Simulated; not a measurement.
# Ba2Cu5: one candidate of a structure search, part 3 of 4

The task: take a trial cell of Ba2Cu5 to zero force and stress.

DFT PBE, scalar-relativistic, plane waves, PAW. Earlier steps stand in the parts before.

## (4) Final relaxation

The end of the coarse run is made exact in the group found at a tolerance of 0.06 Å and reduced to its primitive cell.

Contents of input.yaml:

```yaml
crystal:
  lattice:
    - [0.0, 4.8076717954, 4.8076717954]
    - [4.8076717954, 0.0, 4.8076717954]
    - [4.8076717954, 4.8076717954, 0.0]
  atoms:
    - { symbol: Ba, position: [0.75, 0.75, 0.75] }
    - { symbol: Ba, position: [0.25, 0.25, 0.25] }
    - { symbol: Cu, position: [0.0, 0.0, 0.0] }
    - { symbol: Cu, position: [0.4140487855, 0.7578536436, 0.4140487855] }
    - { symbol: Cu, position: [0.4140487855, 0.4140487855, 0.4140487855] }
    - { symbol: Cu, position: [0.7578536436, 0.4140487855, 0.4140487855] }
    - { symbol: Cu, position: [0.4140487855, 0.4140487855, 0.7578536436] }
basis:
  ecutwfc: 420
kpoints:
  mp_grid: { grid: [8, 8, 8] }
hamiltonian:
  xc: pbe
scf:
  occupations: { method: gaussian, width: 0.1 }
output:
  forces: true
  stress: true
  eigenvalues: true
  write_density: true
  write_potential: true
  elf: true
  volumetric_format: npy
relax:
  adjacent_minimum: "off"
  f_tol: 0.01
  max_steps: 80
  cell: { stress_tol: 0.05 }
```

Command:

```console
dft run input.yaml --threads 1 --pin off --max-ram 2560MiB --backend cpu --events-out ev --progress --plain --runs-dir out
```

Output:

```text
Warning: RAYON_NUM_THREADS=1 ignored (pool sized by the plan → 1); use --threads N
Engine: dft, x86_64-unknown-linux-gnu
Pseudopotentials: kind: paw
Pseudopotential: Ba, paw, valence charge 10, recommended cutoff 420 eV (normal), Ba.paw
Pseudopotential: Cu, paw, valence charge 19, recommended cutoff 420 eV (normal), Cu.paw
Functional definition: PBE
  parameter kappa = 0.804
  parameter beta = 0.06672455060314922
  exchange = pbe_x(kappa = kappa, mu = beta*pi^2/3)
  correlation = pbe_c(beta = beta)
Crystal: 7 atoms, lattice volume = 222.246 Å³
Basis set: ecut = 420 eV, 4285 PW (Γ), exchange–correlation on 96×96×96 points (8 copies of the dense FFT grid, shifted against one another)
Bands: 69, of which v1, the nominal top of the filled ones, is band 58 counted from 1 (57 counted from 0)
Symmetry: 24 space group operations
Space group: F-43m (ITA 216), of the structure as read, at distance tolerance 6.1e-5 Å
k-points: 29 of 512 (time reversal used)
Non-local potential: Ba, projectors of the file, l = 0: 3, l = 1: 2, l = 2: 2, l = 3: 2
Non-local potential: Cu, projectors of the file, l = 0: 3, l = 1: 2, l = 2: 3, l = 3: 1
PAW form: soft (Blöchl's): semilocal exchange-correlation on the pseudo side does not see the compensation charge
PAW one-centre angular grid: Ba, 194 points (default); XC on 64 Gauss nodes
PAW one-centre angular grid: Cu, 590 points (default); XC on 64 Gauss nodes
Initial density: superposition of atomic densities (neutral atoms: chi_scale 0, normalization atom), corrected by the library's trained network
Initial wavefunctions: pseudopotential atomic-orbital guess
Functional: x = pbe(κ = 0.804, μ = 0.2195149727645171), c = pbe(β = 0.06672455060314922)
SCF iter   1: F=—  HF=-45020.236750 eV  |F-HF|=—  |Δ(HF+E_count)|=         —  Δρ=4.23e-3  dr2=4.04e-2  ethr=1.77e-3  ⟨swp⟩=9.0  Hψ=9614  notcnv=0
preconditioner: auto → LDOS  [metal: Δε(μ)=0.058 eV  Ē_g=6.602 eV  σ=0.100 eV  W_gap=0.30  n_scr=58 (ndim 8)  ℏωp=21.0 eV  f_vac=0.019  D(μ)=4.16/eV (n_scr^D=14)  β→1.0]
SCF iter   2: F=—  HF=-45020.256022 eV  |F-HF|=—  |Δ(HF+E_count)|=   1.93e-2  Δρ=9.81e-3  dr2=1.59e-1  ethr=3.52e-5  ⟨swp⟩=2.3  Hψ=4223  notcnv=0  defer=77
SCF iter   3: F=—  HF=-45020.233801 eV  |F-HF|=—  |Δ(HF+E_count)|=   2.22e-2  Δρ=3.49e-3  dr2=1.56e-2  ethr=3.52e-5  ⟨swp⟩=2.7  Hψ=3783  notcnv=0  defer=77
SCF iter   4: F=—  HF=-45020.232764 eV  |F-HF|=—  |Δ(HF+E_count)|=   1.04e-3  Δρ=2.73e-3  dr2=9.56e-3  ethr=1.36e-5  ⟨swp⟩=2.0  Hψ=3837  notcnv=0  defer=22
SCF iter   5: F=—  HF=-45020.230868 eV  |F-HF|=—  |Δ(HF+E_count)|=   1.90e-3  Δρ=7.48e-4  dr2=9.71e-4  ethr=8.32e-6  ⟨swp⟩=2.0  Hψ=2934  notcnv=0  defer=22
SCF iter   6: F=—  HF=-45020.230658 eV  |F-HF|=—  |Δ(HF+E_count)|=   2.10e-4  Δρ=2.46e-4  dr2=1.16e-4  ethr=8.44e-7  ⟨swp⟩=2.0  Hψ=3497  notcnv=0  defer=22
SCF iter   7: F=—  HF=-45020.230660 eV  |F-HF|=—  |Δ(HF+E_count)|=   2.86e-6  Δρ=5.47e-5  dr2=6.70e-6  ethr=1.01e-7  ⟨swp⟩=2.0  Hψ=2952  notcnv=0  defer=22
SCF iter   8: F=—  HF=-45020.230510 eV  |F-HF|=—  |Δ(HF+E_count)|=   1.51e-4  Δρ=1.30e-5  dr2=3.04e-7  ethr=5.83e-9  ⟨swp⟩=2.0  Hψ=3498  notcnv=0  defer=22
SCF iter   9: F=-45020.230510 eV  HF=-45020.230510 eV  |F-HF|=8.56e-9  |Δ(HF+E_count)|=   3.85e-8  Δρ=2.13e-6  dr2=1.01e-8  ethr=8.70e-11  ⟨swp⟩=16.6  Hψ=17094  notcnv=0
SCF 1 converged in 9 iterations: F = -45020.230510 eV  dr2 = 1.01e-8
relax step   1: F+E_penalty+E_count = -45020.23050982 eV  Δ(F+E_penalty+E_count) = +0.000e0 eV  max|allowed force component| = 1.603e-2 eV/Å  Δτ_max = 0.0000 Å  P = -0.194 GPa  Ω = 222.246 Å³  (9 SCF iters, dr2 threshold 1.00e-7 eV, accepted)
Crystal: 7 atoms, lattice volume = 220.931 Å³
Initial density: handed on by an earlier stage of this run
Initial wavefunctions: those handed on with the density
iter 1 solved again at ethr=4.22e-6 eV; its pass at ethr=3.10e-3 eV (dr2=4.85e-3 eV) is discarded
SCF iter   1: F=—  HF=-45020.233224 eV  |F-HF|=—  |Δ(HF+E_count)|=         —  Δρ=1.51e-3  dr2=4.96e-3  ethr=4.22e-6  ⟨swp⟩=2.0  Hψ=8915  notcnv=0
preconditioner: auto → LDOS  [metal: Δε(μ)=0.028 eV  Ē_g=6.597 eV  σ=0.100 eV  W_gap=0.15  n_scr=58 (ndim 8)  ℏωp=21.1 eV  f_vac=0.022  D(μ)=4.25/eV (n_scr^D=26)  β→1.0]
SCF iter   2: F=—  HF=-45020.236826 eV  |F-HF|=—  |Δ(HF+E_count)|=   3.60e-3  Δρ=4.21e-3  dr2=2.48e-2  ethr=4.22e-6  ⟨swp⟩=2.0  Hψ=3674  notcnv=0  recentre
SCF iter   3: F=—  HF=-45020.232514 eV  |F-HF|=—  |Δ(HF+E_count)|=   4.31e-3  Δρ=5.84e-4  dr2=7.48e-4  ethr=4.22e-6  ⟨swp⟩=2.0  Hψ=3672  notcnv=0
SCF iter   4: F=—  HF=-45020.232385 eV  |F-HF|=—  |Δ(HF+E_count)|=   1.30e-4  Δρ=1.60e-4  dr2=4.21e-5  ethr=6.51e-7  ⟨swp⟩=2.0  Hψ=3666  notcnv=0
SCF iter   5: F=—  HF=-45020.232232 eV  |F-HF|=—  |Δ(HF+E_count)|=   1.52e-4  Δρ=1.50e-4  dr2=2.67e-5  ethr=3.66e-8  ⟨swp⟩=2.1  Hψ=3594  notcnv=0
SCF iter   6: F=—  HF=-45020.232228 eV  |F-HF|=—  |Δ(HF+E_count)|=   4.73e-6  Δρ=9.28e-6  dr2=1.60e-7  ethr=2.32e-8  ⟨swp⟩=2.0  Hψ=3585  notcnv=0
SCF iter   7: F=-45020.232228 eV  HF=-45020.232228 eV  |F-HF|=1.15e-8  |Δ(HF+E_count)|=   3.34e-8  Δρ=2.76e-6  dr2=2.71e-8  ethr=8.17e-11  ⟨swp⟩=12.8  Hψ=17126  notcnv=0
SCF 2 converged in 7 iterations: F = -45020.232228 eV  dr2 = 2.71e-8
  Residual-converged pass: ⟨swp⟩=1.2  Hψ=2123  notcnv=0  max |occ|·‖R‖ = 7.0e-9 eV (tolerance 1.0e-8 eV)  dr2=2.71e-8  dr2_onsite=1.17e-8  max |Δocc| = 1.5e-11
relax step   2: F+E_penalty+E_count = -45020.23222760 eV  Δ(F+E_penalty+E_count) = -1.718e-3 eV  max|allowed force component| = 2.185e-3 eV/Å  Δτ_max = 0.0030 Å  P = -0.118 GPa  Ω = 220.931 Å³  energy of the carried Pulay correction = +2.469e-4 eV  (7 SCF iters, dr2 threshold 9.40e-8 eV, accepted)
Crystal: 7 atoms, lattice volume = 219.392 Å³
Basis set: ecut = 420 eV, 4279 PW (Γ), exchange–correlation on 96×96×96 points (8 copies of the dense FFT grid, shifted against one another)
iter 1 solved again at ethr=5.82e-6 eV; its pass at ethr=3.10e-3 eV (dr2=6.69e-3 eV) is discarded
SCF iter   1: F=—  HF=-45020.234391 eV  |F-HF|=—  |Δ(HF+E_count)|=         —  Δρ=1.80e-3  dr2=6.94e-3  ethr=5.82e-6  ⟨swp⟩=2.1  Hψ=8974  notcnv=0
preconditioner: auto → LDOS  [metal: Δε(μ)=0.026 eV  Ē_g=6.613 eV  σ=0.100 eV  W_gap=0.14  n_scr=58 (ndim 8)  ℏωp=21.1 eV  f_vac=0.020  D(μ)=4.24/eV (n_scr^D=26)  β→1.0]
SCF iter   2: F=—  HF=-45020.239561 eV  |F-HF|=—  |Δ(HF+E_count)|=   5.17e-3  Δρ=5.03e-3  dr2=3.53e-2  ethr=5.82e-6  ⟨swp⟩=2.0  Hψ=3675  notcnv=0  recentre
SCF iter   3: F=—  HF=-45020.233386 eV  |F-HF|=—  |Δ(HF+E_count)|=   6.18e-3  Δρ=6.41e-4  dr2=8.93e-4  ethr=5.82e-6  ⟨swp⟩=2.0  Hψ=3672  notcnv=0
SCF iter   4: F=—  HF=-45020.233226 eV  |F-HF|=—  |Δ(HF+E_count)|=   1.59e-4  Δρ=1.90e-4  dr2=5.90e-5  ethr=7.77e-7  ⟨swp⟩=2.0  Hψ=3668  notcnv=0
SCF iter   5: F=—  HF=-45020.233238 eV  |F-HF|=—  |Δ(HF+E_count)|=   1.17e-5  Δρ=1.72e-4  dr2=3.46e-5  ethr=5.13e-8  ⟨swp⟩=2.0  Hψ=3588  notcnv=0
SCF iter   6: F=—  HF=-45020.233111 eV  |F-HF|=—  |Δ(HF+E_count)|=   1.27e-4  Δρ=1.10e-5  dr2=2.20e-7  ethr=3.01e-8  ⟨swp⟩=2.0  Hψ=3605  notcnv=0
SCF iter   7: F=—  HF=-45020.233111 eV  |F-HF|=—  |Δ(HF+E_count)|=   1.89e-8  Δρ=3.56e-6  dr2=4.32e-8  ethr=3.02e-11  ⟨swp⟩=13.2  Hψ=17384  notcnv=0
SCF iter   8: F=-45020.233111 eV  HF=-45020.233111 eV  |F-HF|=1.63e-9  |Δ(HF+E_count)|=   3.46e-8  Δρ=1.13e-6  dr2=4.19e-9  ethr=3.02e-11  ⟨swp⟩=8.0  Hψ=12807  notcnv=0
SCF 3 converged in 8 iterations: F = -45020.233111 eV  dr2 = 4.19e-9
relax step   3: F+E_penalty+E_count = -45020.23311118 eV  Δ(F+E_penalty+E_count) = -8.836e-4 eV  max|allowed force component| = 5.081e-3 eV/Å  Δτ_max = 0.0028 Å  P = -0.011 GPa  Ω = 219.392 Å³  energy of the carried Pulay correction = +5.377e-4 eV  (8 SCF iters, dr2 threshold 3.47e-8 eV, accepted)
Initial wavefunctions: pseudopotential atomic-orbital guess (no wavefunctions were taken with the density)
iter 1 solved again at ethr=1.29e-7 eV; its pass at ethr=3.10e-3 eV (dr2=1.48e-4 eV) is discarded
SCF iter   1: F=—  HF=-45020.232707 eV  |F-HF|=—  |Δ(HF+E_count)|=         —  Δρ=1.81e-5  dr2=9.39e-8  ethr=1.29e-7  ⟨swp⟩=4.0  Hψ=15486  notcnv=0
preconditioner: auto → LDOS  [metal: Δε(μ)=0.025 eV  Ē_g=6.635 eV  σ=0.100 eV  W_gap=0.14  n_scr=58 (ndim 8)  ℏωp=21.1 eV  f_vac=0.020  D(μ)=4.23/eV (n_scr^D=26)  β→1.0]
SCF iter   2: F=—  HF=-45020.232589 eV  |F-HF|=—  |Δ(HF+E_count)|=   1.18e-4  Δρ=5.43e-5  dr2=4.20e-6  ethr=8.17e-11  ⟨swp⟩=3.9  Hψ=5488  notcnv=0
SCF iter   3: F=—  HF=-45020.232589 eV  |F-HF|=—  |Δ(HF+E_count)|=   5.46e-7  Δρ=3.55e-5  dr2=1.74e-6  ethr=8.17e-11  ⟨swp⟩=3.1  Hψ=4895  notcnv=0
SCF iter   4: F=—  HF=-45020.232588 eV  |F-HF|=—  |Δ(HF+E_count)|=   2.70e-7  Δρ=1.25e-5  dr2=1.96e-7  ethr=8.17e-11  ⟨swp⟩=2.2  Hψ=3679  notcnv=0
SCF iter   5: F=—  HF=-45020.232588 eV  |F-HF|=—  |Δ(HF+E_count)|=   3.53e-8  Δρ=2.64e-6  dr2=1.01e-8  ethr=8.17e-11  ⟨swp⟩=2.0  Hψ=3545  notcnv=0
SCF iter   6: F=—  HF=-45020.232588 eV  |F-HF|=—  |Δ(HF+E_count)|=   1.35e-9  Δρ=3.59e-7  dr2=5.78e-10  ethr=8.76e-12  ⟨swp⟩=2.0  Hψ=3590  notcnv=0
SCF iter   7: F=-45020.232588 eV  HF=-45020.232588 eV  |F-HF|=7.28e-12  |Δ(HF+E_count)|=  1.24e-10  Δρ=9.34e-8  dr2=1.27e-11  ethr=1.00e-12  ⟨swp⟩=7.8  Hψ=12302  notcnv=0
SCF 4 converged in 7 iterations: F = -45020.232588 eV  dr2 = 1.27e-11
relax step   4: F+E_penalty+E_count = -45020.23258834 eV  Δ(F+E_penalty+E_count) = +5.228e-4 eV  max|allowed force component| = 5.120e-3 eV/Å  Δτ_max = 0.0000 Å  P = -0.009 GPa  Ω = 219.392 Å³  stress off target by 8.65e-3 GPa  SCF on the basis re-selected at this cell (its energy is not comparable with the rows above)  (7 SCF iters)
basis re-selected at this cell: Δ(F+E_penalty+E_count) = +5.228e-4 eV, ΔP = +0.002 GPa vs the last step (what re-selecting the basis moved, of the pressure what is left beyond the Pulay correction that the steps carried, after the strain that the cell walked since its last selection, with what the two solves' SCF thresholds leave and, on support functions, any second-order correction that the steps lacked; it is no measure of the basis error at this ecutwfc). This SCF's stress stands 8.65e-3 GPa from its target on what of the cell is left free (relax.cell.stress_tol is 5.00e-2 GPa) and its largest allowed force component is 5.12e-3 eV/Å (relax.f_tol is 1.00e-2 eV/Å): within both
SCF converged after 7 iterations
Free energy (F): -45020.232588 eV
Harris-Foulkes:  -45020.232588 eV  (|F-HF|=7.28e-12)
Internal energy: -45020.211448 eV  (E = F + TS)
E sigma→0 (E₀):  -45020.222018 eV
Entropy (-TS):   -0.021140 eV (-3.020 meV/atom)
Fermi energy:    6.643401 eV
--- Per-component energies (eV) ---
  E_band       = -2835.513263
  E_kinetic    = 1836.002645
  E_local      = -33626.378582  (includes V_loc(G=0)·N_el)
  E_nonlocal   = 2090.128823
  E_hartree    = 15038.983345
  E_xc         = -772.747887
  E_vxc        = -833.716070  (∫ρ·V_xc dr)
  E_paw        = -18792.223362  (= ΣΔE_a)
  E_vpaw       = -2379.517968  (= ΣTr[D̂ρ^β])
  E_aug_tail   = 0.001372  (compensation charges beyond the density's cutoff)
  E_ewald      = -10793.977801
  E_smearing   = -0.021140  (= −TS)
  E_closure    = 0.000000  (closes the sum)
  Σ components = -45020.232588   (vs F -45020.232588, Δ=0.00e0)
--- Forces (eV/Å), atoms counted from 1 ---
  atom   1  Ba    -0.00000000     0.00000000     0.00000000
  atom   2  Ba     0.00000000    -0.00000000     0.00000000
  atom   3  Cu     0.00000000     0.00000000     0.00000000
  atom   4  Cu    -0.00511979     0.00511979    -0.00511979
  atom   5  Cu     0.00511979     0.00511979     0.00511979
  atom   6  Cu     0.00511979    -0.00511979    -0.00511979
  atom   7  Cu    -0.00511979    -0.00511979     0.00511979
  max |Σ_I F_I| component: 7.55e-17 eV/Å
--- Stress (GPa, compression-positive) ---
       -0.008648      -0.000000      -0.000000
       -0.000000      -0.008648      -0.000000
       -0.000000       0.000000      -0.008648
  P = ⅓ Tr σ = -0.0086 GPa (-0.086 kbar)
--- Band table (eV; the first three rows and the last of 29) ---
  k-point 0: bands = ["-105.5632", "-105.5473", "-105.5473", "-105.5473", "-104.2768", "-63.1972", "-63.0924", "-63.0924", "-63.0924", "-62.8633", "-62.8633", "-62.8545", "-62.8545", "-62.8545", "-62.8218", "-62.8218", "-62.8218", "-61.6894", "-61.6894", "-61.6894", "-21.8572", "-21.0461", "-6.9783", "-6.9783", "-6.9783", "-6.4927", "-6.4927", "-6.4927", "1.0805", "2.9803", "3.2412", "3.2412", "3.2412", "3.6166", "3.6166", "4.0136", "4.0136", "4.0136", "4.4778", "4.4778", "4.4778", "4.6215", "4.6215", "4.7212", "4.7212", "4.7212", "4.9732", "4.9732", "4.9732", "5.4657", "5.4657", "5.4657", "5.4744", "5.4744", "5.7528", "5.7528", "5.7528", "5.8276", "7.5458", "7.5458", "9.2922", "9.2922", "9.2922", "9.3442", "10.1102", "10.1102", "10.1102", "10.9436", "10.9436"]
  k-point 1: bands = ["-105.5632", "-105.5473", "-105.5473", "-105.5473", "-104.2768", "-63.1972", "-63.0924", "-63.0924", "-63.0924", "-62.8633", "-62.8633", "-62.8545", "-62.8545", "-62.8545", "-62.8218", "-62.8218", "-62.8218", "-61.6894", "-61.6894", "-61.6894", "-21.8571", "-21.0461", "-6.9786", "-6.9778", "-6.9778", "-6.4957", "-6.4937", "-6.4937", "1.1166", "3.0067", "3.2315", "3.2337", "3.2337", "3.6263", "3.6263", "4.0038", "4.0175", "4.0175", "4.4659", "4.4659", "4.4699", "4.6241", "4.6241", "4.7178", "4.7178", "4.7209", "4.9554", "4.9554", "4.9732", "5.2961", "5.4445", "5.4445", "5.4653", "5.4715", "5.4715", "5.8474", "5.8474", "6.4363", "7.5649", "7.5649", "8.6322", "9.2091", "9.2091", "9.3548", "10.0113", "10.0113", "10.0541", "10.9390", "10.9390"]
  k-point 2: bands = ["-105.5632", "-105.5473", "-105.5473", "-105.5473", "-104.2768", "-63.1972", "-63.0924", "-63.0924", "-63.0924", "-62.8633", "-62.8633", "-62.8545", "-62.8545", "-62.8545", "-62.8218", "-62.8218", "-62.8218", "-61.6894", "-61.6894", "-61.6894", "-21.8571", "-21.0460", "-6.9793", "-6.9763", "-6.9763", "-6.5031", "-6.4961", "-6.4961", "1.2029", "3.0818", "3.2166", "3.2166", "3.2176", "3.6494", "3.6494", "3.9761", "4.0272", "4.0272", "4.4330", "4.4375", "4.4375", "4.6285", "4.6285", "4.7117", "4.7117", "4.7202", "4.9170", "4.9170", "4.9734", "4.9887", "5.4198", "5.4198", "5.4589", "5.4725", "5.4725", "6.0461", "6.0461", "7.0807", "7.6177", "7.6177", "7.9752", "8.8929", "9.0003", "9.0003", "9.7566", "9.7566", "10.1459", "11.0454", "11.0454"]
  k-point 28: bands = ["-105.5632", "-105.5473", "-105.5473", "-105.5473", "-104.2768", "-63.1971", "-63.0924", "-63.0924", "-63.0924", "-62.8633", "-62.8633", "-62.8545", "-62.8545", "-62.8545", "-62.8218", "-62.8218", "-62.8218", "-61.6894", "-61.6894", "-61.6894", "-21.8570", "-21.0459", "-6.9915", "-6.9880", "-6.9757", "-6.5006", "-6.4991", "-6.4898", "1.3814", "3.1383", "3.1439", "3.1679", "3.4475", "3.6994", "3.7136", "4.0000", "4.0067", "4.0167", "4.3177", "4.3582", "4.4728", "4.5999", "4.6295", "4.6654", "4.6783", "4.6956", "4.8220", "4.8531", "4.9297", "5.2392", "5.4115", "5.4258", "5.4726", "5.5159", "5.5160", "5.5686", "5.7361", "6.7651", "8.0074", "8.1639", "8.2170", "8.9247", "9.1088", "9.1669", "9.2057", "10.5286", "10.5387", "10.7334", "11.2731"]
--- Relaxed structure (3 steps of the walk, 3 accepted, 1 SCFs on fresh bases) ---
  F+E_penalty+E_count = -45020.23258834 eV   max|allowed force component| = 5.120e-3 eV/Å   (the final SCF, on the basis selected at the relaxed cell)
  cell:  # Å, volume = 219.3916 Å³
    - [-2.1910099741451038e-33, 4.786998609549292, 4.786998609549292]
    - [4.786998609549292, -2.038148813158236e-34, 4.786998609549292]
    - [4.786998609549292, 4.786998609549292, -4.585834829606032e-34]
  atoms:
    - { symbol: Ba, position: [0.75, 0.75, 0.75] }
    - { symbol: Ba, position: [0.25, 0.25, 0.25] }
    - { symbol: Cu, position: [6.443286115703018e-21, 6.4432861157027425e-21, -1.2886572231405873e-20] }
    - { symbol: Cu, position: [0.4136987336659005, 0.7589037990022988, 0.4136987336659004] }
    - { symbol: Cu, position: [0.4136987336659005, 0.4136987336659005, 0.4136987336659005] }
    - { symbol: Cu, position: [0.7589037990022988, 0.4136987336659005, 0.4136987336659004] }
    - { symbol: Cu, position: [0.4136987336659005, 0.4136987336659005, 0.7589037990022988] }
```

It took 70 s on 1 thread of AMD EPYC 9R45 (Zen 5), shared host; peak memory 0.74 GiB.

Step by step:

```
step  E - E(step 1) (eV/cell)  largest force component (eV/Å)  pressure (GPa)  volume (Å³)
   1                   0.0000                          0.0160           -0.19       222.25
   2                  -0.0017                          0.0022           -0.12       220.93
   3                  -0.0026                          0.0051           -0.01       219.39
   4                  -0.0021                          0.0051           -0.01       219.39
```

Step 1 is the start. Step 4 repeats the geometry before it on a plane-wave basis chosen anew for that cell, so its energy need not be comparable with the rows above.

Lengths and angles in the start's conventional setting:

|  | before | after | change |
| --- | --- | --- | --- |
| a (Å) | 9.615 | 9.574 | -0.4 % |
| b (Å) | 9.615 | 9.574 | -0.4 % |
| c (Å) | 9.615 | 9.574 | -0.4 % |
| volume (Å³/atom) | 31.75 | 31.34 | -1.3 % |
| shortest distance (Å) | 2.338 | 2.337 | 0.0 % |
| space group (0.01 Å) | F-43m | F-43m | same |

Forces and stress were held to the start's 24 operations: a distortion of lower symmetry was not tested.

The maps below are laid out on this run's own conventional cell (a, b, c = 9.574, 9.574, 9.574 Å).

Density in a lattice plane of the grid's cell (edges 9.57 and 9.57 Å, at 0.086 of the third edge), which holds Cu.

Values in e/Å³, 12 rows by 12 columns:
```
 0.17  0.08  0.04  0.07  1.23 65.97  0.86  0.14  0.07  0.04  0.03  0.08
 0.04  0.04  0.04  0.08  0.27  1.23  0.22  0.07  0.05  0.05  0.03  0.03
 0.05  0.07  0.08  0.10  0.08  0.07  0.05  0.04  0.05  0.08  0.05  0.04
 0.22  1.22  0.27  0.08  0.04  0.04  0.04  0.03  0.03  0.05  0.05  0.07
 0.86 65.24  1.22  0.07  0.04  0.08  0.18  0.08  0.03  0.04  0.07  0.14
 0.35  0.86  0.22  0.05  0.04  0.17  0.92  0.18  0.04  0.05  0.22  0.86
 0.86  0.14  0.07  0.04  0.03  0.08  0.17  0.08  0.04  0.07  1.23 65.97
 0.22  0.07  0.05  0.05  0.03  0.03  0.04  0.04  0.04  0.08  0.27  1.23
 0.05  0.04  0.05  0.08  0.05  0.04  0.05  0.07  0.08  0.10  0.08  0.07
 0.04  0.03  0.03  0.05  0.05  0.07  0.22  1.22  0.27  0.08  0.04  0.04
 0.18  0.08  0.03  0.04  0.07  0.14  0.86 65.24  1.22  0.07  0.04  0.08
 0.92  0.18  0.04  0.05  0.22  0.86  0.35  0.86  0.22  0.05  0.04  0.17
```
Columns run along the first of these edges and rows up along the second, over one cell in 12 and 12 even steps from the bottom left corner. Atoms in the plane (fractional): Cu at (0.41, 0.91), Cu at (0.91, 0.41), Cu at (0.09, 0.59), Cu at (0.59, 0.09).

ELF in the same plane.

Values, 12 rows by 12 columns:
```
0.16 0.20 0.12 0.25 0.20 0.92 0.19 0.32 0.33 0.15 0.14 0.21
0.18 0.12 0.04 0.11 0.21 0.20 0.19 0.33 0.10 0.05 0.03 0.14
0.28 0.25 0.11 0.11 0.11 0.25 0.28 0.15 0.05 0.14 0.05 0.15
0.19 0.20 0.21 0.11 0.04 0.12 0.18 0.14 0.03 0.05 0.10 0.33
0.19 0.92 0.20 0.25 0.12 0.20 0.16 0.21 0.14 0.15 0.33 0.32
0.21 0.19 0.19 0.28 0.18 0.16 0.19 0.16 0.18 0.28 0.19 0.19
0.19 0.32 0.33 0.15 0.14 0.21 0.16 0.20 0.12 0.25 0.20 0.92
0.19 0.33 0.10 0.05 0.03 0.14 0.18 0.12 0.04 0.11 0.21 0.20
0.28 0.15 0.05 0.14 0.05 0.15 0.28 0.25 0.11 0.11 0.11 0.25
0.18 0.14 0.03 0.05 0.10 0.33 0.19 0.20 0.21 0.11 0.04 0.12
0.16 0.21 0.14 0.15 0.33 0.32 0.19 0.92 0.20 0.25 0.12 0.20
0.19 0.16 0.18 0.28 0.19 0.19 0.21 0.19 0.19 0.28 0.18 0.16
```
Columns run along the first of these edges and rows up along the second, over one cell in 12 and 12 even steps from the bottom left corner. Atoms in the plane (fractional): Cu at (0.41, 0.91), Cu at (0.91, 0.41), Cu at (0.09, 0.59), Cu at (0.59, 0.09).

Both are smooth fields of the valence electrons: close to the nuclei they are not physical.

(Continued in part 4 of 4.)
